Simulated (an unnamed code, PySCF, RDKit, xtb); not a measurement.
# Which structure has the formula CH6BGaS?, part 2 of 2

Only the formula CH6BGaS is given. Aim: find the structure of lowest free energy at 298.15 K, then its properties.

xtb, the unnamed code and PySCF; isolated molecules.

## (11) c508a at CCSD(T)/def2-SVP

The input, input.yaml:

```yaml
basis:
  gaussian:
    orbitals: def2-SVP
crystal:
  periodic: [false, false, false]
  atoms:
    - symbol: C
      position_ang: [-1.529884, 0.985223, -0.764061]
    - symbol: B
      position_ang: [-1.503844, 0.636966, 0.780816]
    - symbol: Ga
      position_ang: [0.302901, 0.726939, 1.951765]
    - symbol: S
      position_ang: [0.996198, 1.271207, 4.042658]
    - symbol: H
      position_ang: [-2.590068, 1.060644, -1.073389]
    - symbol: H
      position_ang: [-1.055072, 1.944526, -1.021586]
    - symbol: H
      position_ang: [-1.080988, 0.196479, -1.388507]
    - symbol: H
      position_ang: [-1.727337, 1.543681, 1.603970]
    - symbol: H
      position_ang: [-1.843708, -0.458954, 1.189060]
    - symbol: H
      position_ang: [2.156688, 0.592334, 3.869045]
magnetization:
  spin_polarized: false
  initial_magnetization: 0
correlation:
  method: ccsd_t
  frozen_orbitals: {H: 0, B: 1, S: 5, C: 1, Ga: 9}
```

Run with:

```sh
dft run input.yaml --threads 2 --pin off --max-ram 4350MiB --events-out events.jsonl --progress --plain --runs-dir runs
```

What it wrote, cut to the lines that bear on the results:

```text
Warning: RAYON_NUM_THREADS=2 ignored (pool sized by the plan → 2); use --threads N
Functional definition: HF
  name "HF"
[...]
1080 factors; integrals over basis functions are off by at most 1.2e-3 eV
[...]
mean field -64937.55613867 eV, -2386.4111718395 hartree, gradient 5.5e-6 eV, S^2 0.000000; 0 other end points of the search recorded, 0 dependent functions left out
16 core orbitals not correlated: weight in the atoms' cores, before any rotation towards them, 1.000 or more for the frozen orbitals, at most 0.000 for the correlated occupied ones
reference -64937.55613867 eV, -2386.4111718395 hartree; 16, 16 occupied and 76, 76 virtual orbitals, 1080 factors
second order -15.92069462 eV of doubles, -0.00000000 eV of singles
cycle   1  -16.43984519 eV  change   -5.2e-1 eV  update   1.1e-1
[...]
cycle  10  -17.08800155 eV  change    2.2e-5 eV  update   1.6e-5
perturbative correction -0.59166150 eV, -0.0217431589 hartree
Total energy: -64955.23580171 eV, -2387.0608874728 hartree
```

Run time: 17 s. Hardware: 2 threads of Arm Neoverse N1, shared host.

## (12) The ranking

Energies in kcal/mol from c251b; G adds the thermal terms to the CCSD(T)/def2-SVP + MP2/def2-TZVPP - MP2/def2-SVP energy.

```
label                 SMILES     spin  B3LYP-D3(BJ)/def2-SVP  HF/def2-SVP  MP2/def2-SVP  CCSD(T)/def2-SVP + MP2/def2-TZVPP - MP2/def2-SVP    G  share at equilibrium     T1
c251b        B[CH2][GaH][SH]  singlet                    0.0          0.0           0.0                                               0.0  0.0                94.0 %  0.013
c179a  [CH3][S]1[BH3][Ga]1 ‡  singlet                   -7.4         10.9           2.7                                              -2.1  1.7                 5.6 %  0.012
c508a       C[BH2-][Ga+][SH]  singlet                   -2.8         11.3           5.2                                               2.4  3.3                 0.4 %  0.014
```

‡ marks the bonded skeleton alone, with all bonds drawn single: no Lewis structure was assigned that passes a check against the bond lengths.

Lowest found: c251b, `B[CH2][GaH][SH]`, a singlet of point group C1. Bond lengths: C1–B2 1.525 Å, C1–Ga3 2.017 Å, Ga3–S4 2.216 Å, C1–H5 1.099 Å, C1–H6 1.103 Å, B2–H7 1.210 Å, B2–H8 1.210 Å, Ga3–H9 1.564 Å, S4–H10 1.353 Å. Some angles: B2–C1–Ga3 101.1°, C1–Ga3–S4 119.4°, C1–B2–H7 120.9°, C1–B2–H8 120.8°, B2–C1–H5 118.0°, B2–C1–H6 116.6°, Ga3–C1–H5 103.9°, Ga3–C1–H6 102.1°, C1–Ga3–H9 123.8°, S4–Ga3–H9 116.7°.

```xyz
10

C     0.0550   -2.6773    0.5495
B     0.7267   -1.3946    1.0291
Ga    0.9006   -2.9026   -1.2675
S     0.6631   -1.3053   -2.7851
H     0.2989   -3.6132    1.0722
H    -1.0164   -2.6086    0.2989
H     1.7750   -1.4299    1.6321
H     0.2694   -0.3120    0.7417
H     1.6856   -4.1804   -1.7102
H     0.0019   -0.4592   -1.9615
```

## (13) Density, orbitals and dipole (PBE0/def2-TZVPD)

The input, input.yaml:

```yaml
crystal:
  periodic: [false, false, false]
  atoms:
    - {symbol: C, position_ang: [0.055011, -2.677269, 0.549490]}
    - {symbol: B, position_ang: [0.726695, -1.394577, 1.029096]}
    - {symbol: Ga, position_ang: [0.900553, -2.902639, -1.267515]}
    - {symbol: S, position_ang: [0.663149, -1.305324, -2.785127]}
    - {symbol: H, position_ang: [0.298928, -3.613201, 1.072186]}
    - {symbol: H, position_ang: [-1.016438, -2.608646, 0.298889]}
    - {symbol: H, position_ang: [1.775039, -1.429861, 1.632112]}
    - {symbol: H, position_ang: [0.269422, -0.312037, 0.741679]}
    - {symbol: H, position_ang: [1.685632, -4.180433, -1.710173]}
    - {symbol: H, position_ang: [0.001941, -0.459182, -1.961454]}
basis:
  gaussian: {orbitals: def2-TZVPD}
hamiltonian: {xc: {name: PBE0}}
output: {forces: true, orbitals: {seedname: orbitals}}
```

Run with:

```sh
dft run input.yaml --threads 2 --pin off --max-ram 4350MiB --events-out events.jsonl --progress --plain --runs-dir runs
```

What it wrote, cut to the lines that bear on the results:

```text
Warning: RAYON_NUM_THREADS=2 ignored (pool sized by the plan → 2); use --threads N
Functional definition: PBE0
  name "PBE0"
[...]
1384 factors; their error is unknown
[...]
mean field -65013.05372079 eV, -2389.1856568084 hartree, gradient 2.6e-5 eV, S^2 0.000000; 0 other end points of the search recorded, 0 dependent functions left out
[...]
reference -65013.05377012 eV, -2389.1856586214 hartree; 32, 32 occupied and 196, 196 virtual orbitals, 1384 factors
[...]
Atom 5 at    -1.016438    -2.608646     0.298889 Å, force     0.263082    -0.027206     0.052836 eV/Å
Atom 6 at     1.775039    -1.429861     1.632112 Å, force    -0.203865    -0.005084    -0.109394 eV/Å
Atom 7 at     0.269422    -0.312037     0.741679 Å, force     0.081458    -0.212655     0.050260 eV/Å
Atom 8 at     1.685632    -4.180433    -1.710173 Å, force    -0.030922     0.041857     0.014890 eV/Å
Atom 9 at     0.001941    -0.459182    -1.961454 Å, force     0.129069    -0.173643    -0.142291 eV/Å
Dipole moment:    -0.158742    -0.255532     0.142667 e Å
```

Run time: 16 s. Hardware: 2 threads of Arm Neoverse N1, shared host; peak memory 0.68 GiB.

## (14) Frequencies after a tight-binding relaxation (GFN2-xTB)

The input, start.xyz:

```xyz
10
c251b
C      0.055011    -2.677269     0.549490
B      0.726695    -1.394577     1.029096
Ga     0.900553    -2.902639    -1.267515
S      0.663149    -1.305324    -2.785127
H      0.298928    -3.613201     1.072186
H     -1.016438    -2.608646     0.298889
H      1.775039    -1.429861     1.632112
H      0.269422    -0.312037     0.741679
H      1.685632    -4.180433    -1.710173
H      0.001941    -0.459182    -1.961454
```

Run with:

```sh
xtb start.xyz --gfn 2 --ohess tight
```

What it wrote, cut to the lines that bear on the results:

```text
[...]
         ::                     SUMMARY                     ::
         :::::::::::::::::::::::::::::::::::::::::::::::::::::
         :: total energy             -10.872434118496 Eh    ::
         :: gradient norm              0.000059164337 Eh/a0 ::
         :: HOMO-LUMO gap              3.806751065270 eV    ::
         ::.................................................::
         :: SCC energy               -10.964687354131 Eh    ::
         :: -> isotropic ES            0.037526867959 Eh    ::
         :: -> anisotropic ES          0.002426261690 Eh    ::
         :: -> anisotropic XC          0.002667754997 Eh    ::
         :: -> dispersion             -0.005853425514 Eh    ::
         :: repulsion energy           0.092253235635 Eh    ::
         :: add. restraining           0.000000000000 Eh    ::
         :: total charge              -0.000000000000 e     ::
         :::::::::::::::::::::::::::::::::::::::::::::::::::::
[...]
          | TOTAL ENERGY              -10.872434118496 Eh   |
          | TOTAL ENTHALPY            -10.804730710324 Eh   |
          | TOTAL FREE ENERGY         -10.846311004777 Eh   |
          | GRADIENT NORM               0.000059148429 Eh/α |
[...]
```

## (15) Electronic excitations (TD-PBE0/def2-SVPD)

An in-house driver calls PySCF's response routines at TD-PBE0/def2-SVPD; it has no typed input.

What it wrote:

```text
coarse grid: 38928 points
cycle   1  E = -2388.6701525845  dE = -4.486e-01  |g| = 5.993e-01  |ddm| = 3.579e+00
cycle   2  E = -2388.6237333628  dE =  4.642e-02  |g| = 8.001e-01  |ddm| = 1.578e+00
cycle   3  E = -2388.7386866789  dE = -1.150e-01  |g| = 3.362e-02  |ddm| = 9.574e-01
cycle   4  E = -2388.7389350480  dE = -2.484e-04  |g| = 1.841e-02  |ddm| = 6.840e-02
cycle   5  E = -2388.7390386365  dE = -1.036e-04  |g| = 4.227e-03  |ddm| = 2.933e-02
cycle   6  E = -2388.7390436290  dE = -4.992e-06  |g| = 1.372e-03  |ddm| = 6.292e-03
final grid: 79688 points
cycle   7  E = -2388.7390736942  dE =  2.210e-07  |g| = 1.667e-03  |ddm| = 5.382e-03
cycle   8  E = -2388.7390730625  dE =  6.317e-07  |g| = 2.225e-03  |ddm| = 4.562e-03
cycle   9  E = -2388.7390745233  dE = -1.461e-06  |g| = 1.348e-04  |ddm| = 2.597e-03
cycle  10  E = -2388.7390745298  dE = -6.467e-09  |g| = 1.213e-05  |ddm| = 2.013e-04
cycle  11  E = -2388.7390745298  dE = -3.638e-11  |g| = 5.691e-06  |ddm| = 1.954e-05
converged SCF energy = -2388.7390745298

Static polarisability (au): isotropic 79.713, principal 64.603 82.068 92.467

Singlet excitations
state   eV       nm        f      main configurations
  1   4.9983    248.1   0.05853   H->L 0.96
  2   5.2047    238.2   0.02038   H-1->L 0.97
  3   5.6053    221.2   0.00164   H-2->L 0.78, H-3->L 0.18
  4   5.6923    217.8   0.00448   H-3->L 0.74, H-2->L 0.19
  5   6.0419    205.2   0.01074   H->L+1 0.88
  6   6.3379    195.6   0.05109   H->L+2 0.89
  7   6.4947    190.9   0.06644   H-1->L+1 0.58, H-4->L 0.27
  8   6.7313    184.2   0.03763   H-4->L 0.47, H-1->L+1 0.25, H->L+3 0.18

Triplet excitations (Tamm-Dancoff, eV): 4.2682 4.5505 5.1063
```

The roots found:

| excited state | energy (eV) | strength |
| --- | --- | --- |
| 1 | 4.998 | 0.0585 |
| 2 | 5.205 | 0.0204 |
| 3 | 5.605 | 0.0016 |
| 4 | 5.692 | 0.0045 |
| 5 | 6.042 | 0.0107 |
| 6 | 6.338 | 0.0511 |
| 7 | 6.495 | 0.0664 |
| 8 | 6.731 | 0.0376 |

## (16) NMR shieldings (GIAO PBE0/pcSseg-1)

An in-house driver calls PySCF's response routines at GIAO PBE0/pcSseg-1; it has no typed input.

What it wrote:

```text
coarse grid: 38928 points
cycle   1  E = -2388.8053533910  dE = -4.607e-01  |g| = 1.039e+00  |ddm| = 2.849e+00
cycle   2  E = -2388.7121536301  dE =  9.320e-02  |g| = 1.287e+00  |ddm| = 1.361e+00
cycle   3  E = -2388.9171534595  dE = -2.050e-01  |g| = 8.689e-02  |ddm| = 8.993e-01
cycle   4  E = -2388.9184875942  dE = -1.334e-03  |g| = 2.986e-02  |ddm| = 1.176e-01
cycle   5  E = -2388.9187712934  dE = -2.837e-04  |g| = 7.129e-03  |ddm| = 4.151e-02
cycle   6  E = -2388.9187854559  dE = -1.416e-05  |g| = 2.174e-03  |ddm| = 8.888e-03
cycle   7  E = -2388.9187867594  dE = -1.303e-06  |g| = 2.035e-04  |ddm| = 2.009e-03
final grid: 79688 points
cycle   8  E = -2388.9188241193  dE = -3.131e-08  |g| = 2.056e-04  |ddm| = 1.438e-03
cycle   9  E = -2388.9188241130  dE =  6.289e-09  |g| = 2.605e-04  |ddm| = 6.022e-04
cycle  10  E = -2388.9188241318  dE = -1.882e-08  |g| = 3.368e-05  |ddm| = 3.117e-04
cycle  11  E = -2388.9188241320  dE = -1.664e-10  |g| = 6.342e-06  |ddm| = 2.235e-05
converged SCF energy = -2388.9188241320

GIAO shielding tensors (ppm)
atom      isotropic    diamagn.    paramagn.     s11        s22        s33       span
  0 C      132.455     257.423    -124.968     54.206    149.654    193.506    139.301
  1 B       27.684     194.104    -166.420    -48.287     -3.708    135.048    183.336
  2 Ga    1144.520    2637.908   -1493.388   1031.575   1095.147   1306.840    275.265
  3 S      550.491    1058.051    -507.560    306.489    649.818    695.166    388.678
  4 H       27.813      27.754       0.059     24.833     25.300     33.307      8.475
  5 H       28.349      32.213      -3.864     25.491     25.914     33.642      8.151
  6 H       24.265      30.106      -5.841     18.383     25.892     28.522     10.139
  7 H       24.171      31.503      -7.332     17.556     25.243     29.715     12.159
  8 H       25.079      26.365      -1.286     19.597     19.905     35.736     16.139
  9 H       28.824      32.912      -4.088     22.264     27.078     37.129     14.864
```

Isotropic shieldings, averaged over atoms that the bond graph makes equivalent (absolute, not shifts):

| atoms | shielding (ppm) |
| --- | --- |
| C1 | 132.5 |
| B2 | 27.7 |
| Ga3 | 1144.5 |
| S4 | 550.5 |
| H5, H6 | 28.08 |
| H7, H8 | 24.22 |
| H9 | 25.08 |
| H10 | 28.82 |

## (17) The cation at the same geometry (PBE0/def2-TZVPD)

Changes to input.yaml since step 13:

```diff
@@ -14,4 +14,9 @@
 basis:
-  gaussian: {orbitals: def2-TZVPD}
-hamiltonian: {xc: {name: PBE0}}
-output: {forces: true, orbitals: {seedname: orbitals}}
+  gaussian:
+    orbitals: def2-TZVPD
+total_charge: 1
+magnetization:
+  spin_polarized: true
+  initial_magnetization: 1
+hamiltonian:
+  xc: pbe0
```

Run with:

```sh
dft run input.yaml --threads 2 --pin off --max-ram 4350MiB --events-out events.jsonl --progress --plain --runs-dir runs
```

What it wrote, cut to the lines that bear on the results:

```text
Warning: RAYON_NUM_THREADS=2 ignored (pool sized by the plan → 2); use --threads N
[... 2 set-up lines as earlier in the session ...]
[...]
1384 factors; their error is unknown
[...]
mean field -65003.16786555 eV, -2388.8223583294 hartree, gradient 9.2e-6 eV, S^2 0.757490; 8 other end points of the search recorded, 0 dependent functions left out
reference -65003.16790485 eV, -2388.8223597734 hartree; 32, 31 occupied and 196, 197 virtual orbitals, 1384 factors
Total energy: -65003.16790485 eV, -2388.8223597734 hartree
```

Run time: 2.4 min. Hardware: 2 threads of Arm Neoverse N1, shared host; peak memory 1.2 GiB.

Difference from the parent: 9.89 eV.

## (18) The anion at the same geometry (PBE0/def2-TZVPD)

The input, input.yaml:

```yaml
crystal:
  periodic: [false, false, false]
  atoms:
    - symbol: C
      position_ang: [0.055011, -2.677269, 0.549490]
    - symbol: B
      position_ang: [0.726695, -1.394577, 1.029096]
    - symbol: Ga
      position_ang: [0.900553, -2.902639, -1.267515]
    - symbol: S
      position_ang: [0.663149, -1.305324, -2.785127]
    - symbol: H
      position_ang: [0.298928, -3.613201, 1.072186]
    - symbol: H
      position_ang: [-1.016438, -2.608646, 0.298889]
    - symbol: H
      position_ang: [1.775039, -1.429861, 1.632112]
    - symbol: H
      position_ang: [0.269422, -0.312037, 0.741679]
    - symbol: H
      position_ang: [1.685632, -4.180433, -1.710173]
    - symbol: H
      position_ang: [0.001941, -0.459182, -1.961454]
basis:
  gaussian:
    orbitals: def2-TZVPD
total_charge: -1
magnetization:
  spin_polarized: true
  initial_magnetization: 1
hamiltonian:
  xc: {name: PBE0}
scf:
  lower_state_search: "off"
```

Run with:

```sh
dft run input.yaml --threads 2 --pin off --max-ram 4350MiB --events-out events.jsonl --progress --plain --runs-dir runs
```

What it wrote, cut to the lines that bear on the results:

```text
Warning: RAYON_NUM_THREADS=2 ignored (pool sized by the plan → 2); use --threads N
[... 2 set-up lines as earlier in the session ...]
[...]
1384 factors; their error is unknown
[...]
mean field -65013.40279323 eV, -2389.1984849842 hartree, gradient 8.6e-6 eV, S^2 0.756366; 0 other end points of the search recorded, 0 dependent functions left out
reference -65013.40284556 eV, -2389.1984869073 hartree; 33, 32 occupied and 195, 196 virtual orbitals, 1384 factors
Total energy: -65013.40284556 eV, -2389.1984869073 hartree
Checks for a lower state left out: stability, starts, cluster_reference, orbital_swaps, neighbouring_geometries, increment
```

Wall time 17 s (2 threads of Arm Neoverse N1, shared host); peak memory 0.76 GiB.

Parent less the species with the added electron: 0.35 eV.

## (19) The triplet at the same geometry (PBE0/def2-TZVPD)

The input, input.yaml:

```yaml
crystal:
  periodic: [false, false, false]
  atoms:
    - {symbol: C, position_ang: [0.055011, -2.677269, 0.549490]}
    - {symbol: B, position_ang: [0.726695, -1.394577, 1.029096]}
    - {symbol: Ga, position_ang: [0.900553, -2.902639, -1.267515]}
    - {symbol: S, position_ang: [0.663149, -1.305324, -2.785127]}
    - {symbol: H, position_ang: [0.298928, -3.613201, 1.072186]}
    - {symbol: H, position_ang: [-1.016438, -2.608646, 0.298889]}
    - {symbol: H, position_ang: [1.775039, -1.429861, 1.632112]}
    - {symbol: H, position_ang: [0.269422, -0.312037, 0.741679]}
    - {symbol: H, position_ang: [1.685632, -4.180433, -1.710173]}
    - {symbol: H, position_ang: [0.001941, -0.459182, -1.961454]}
basis:
  gaussian:
    orbitals: def2-TZVPD
magnetization:
  spin_polarized: true
  initial_magnetization: 2
hamiltonian:
  xc: pbe0
```

Run with:

```sh
dft run input.yaml --threads 2 --pin off --max-ram 4350MiB --events-out events.jsonl --progress --plain --runs-dir runs
```

What it wrote, cut to the lines that bear on the results:

```text
Warning: RAYON_NUM_THREADS=2 ignored (pool sized by the plan → 2); use --threads N
[... 2 set-up lines as earlier in the session ...]
[...]
1384 factors; their error is unknown
[...]
mean field -65008.57042898 eV, -2389.0208988734 hartree, gradient 8.6e-6 eV, S^2 2.008607; 7 other end points of the search recorded, 0 dependent functions left out
reference -65008.57047855 eV, -2389.0209006949 hartree; 33, 31 occupied and 195, 197 virtual orbitals, 1384 factors
Total energy: -65008.57047855 eV, -2389.0209006949 hartree
```

It took 2.1 min on 2 threads of Arm Neoverse N1, shared host; peak memory 1.3 GiB.

It lies 4.48 eV above the singlet.

## (20) Outcome

The summary covers parts 1 to 2.

| quantity | value |
| --- | --- |
| lowest structure found | B[CH2][GaH][SH], singlet, C1 |
| next finalist | [CH3][S]1[BH3][Ga]1 ‡, singlet, 1.7 kcal/mol higher in G |
| share at equilibrium, among the finalists | 94.0 % |
| funnel | 133 starts, 78 minima at GFN2-xTB, 13 screening runs, 6 relaxed, 3 ranked |
| harmonic wavenumbers, lowest and highest (B3LYP-D3(BJ)/def2-SVP) | 40 and 3139 cm⁻¹ |
| rotational constants, same geometry | 0.1964, 0.07975, 0.06125 cm⁻¹ |
| dipole moment (PBE0/def2-TZVPD) | 1.60 D |
| HOMO energy (PBE0/def2-TZVPD) | -7.77 eV |
| LUMO energy (PBE0/def2-TZVPD) | -1.89 eV |
| HOMO–LUMO gap (PBE0/def2-TZVPD) | 5.88 eV |
| lowest excitation (TD-PBE0/def2-SVPD) | 5.00 eV (f = 0.059) |
| strongest of the states computed, same level | 6.49 eV (f = 0.066) |
| lowest triplet excitation, same level, Tamm-Dancoff | 4.27 eV |
| vertical ionisation energy | 9.89 eV |
| vertical electron affinity | 0.35 eV |
| vertical triplet less singlet | +4.48 eV |

The lowest structure found is `B[CH2][GaH][SH]`. The margin, 1.7 kcal/mol, is modest. The thermal terms turn the order: in electronic energy alone `[CH3][S]1[BH3][Ga]1` ‡ is lowest. With modes this soft, harmonic terms can't settle so small a difference. HF/def2-SVP and MP2/def2-SVP already put its bonding pattern lowest among the structures in one piece; B3LYP-D3(BJ)/def2-SVP favours the singlet [CH3][S]1[BH3][Ga]1 ‡. A loose complex, c312b, lay -1.5 kcal/mol from the best structure in one piece at the screening level; it was neither relaxed nor ranked, and may be the true minimum. The search is not exhaustive (a finite list of starts, one conformer a finalist), so a lower isomer can't be ruled out. Patterns outside the rules of the enumeration were met only by chance.

‡ marks the bonded skeleton alone, with all bonds drawn single: no Lewis structure was assigned that passes a check against the bond lengths.
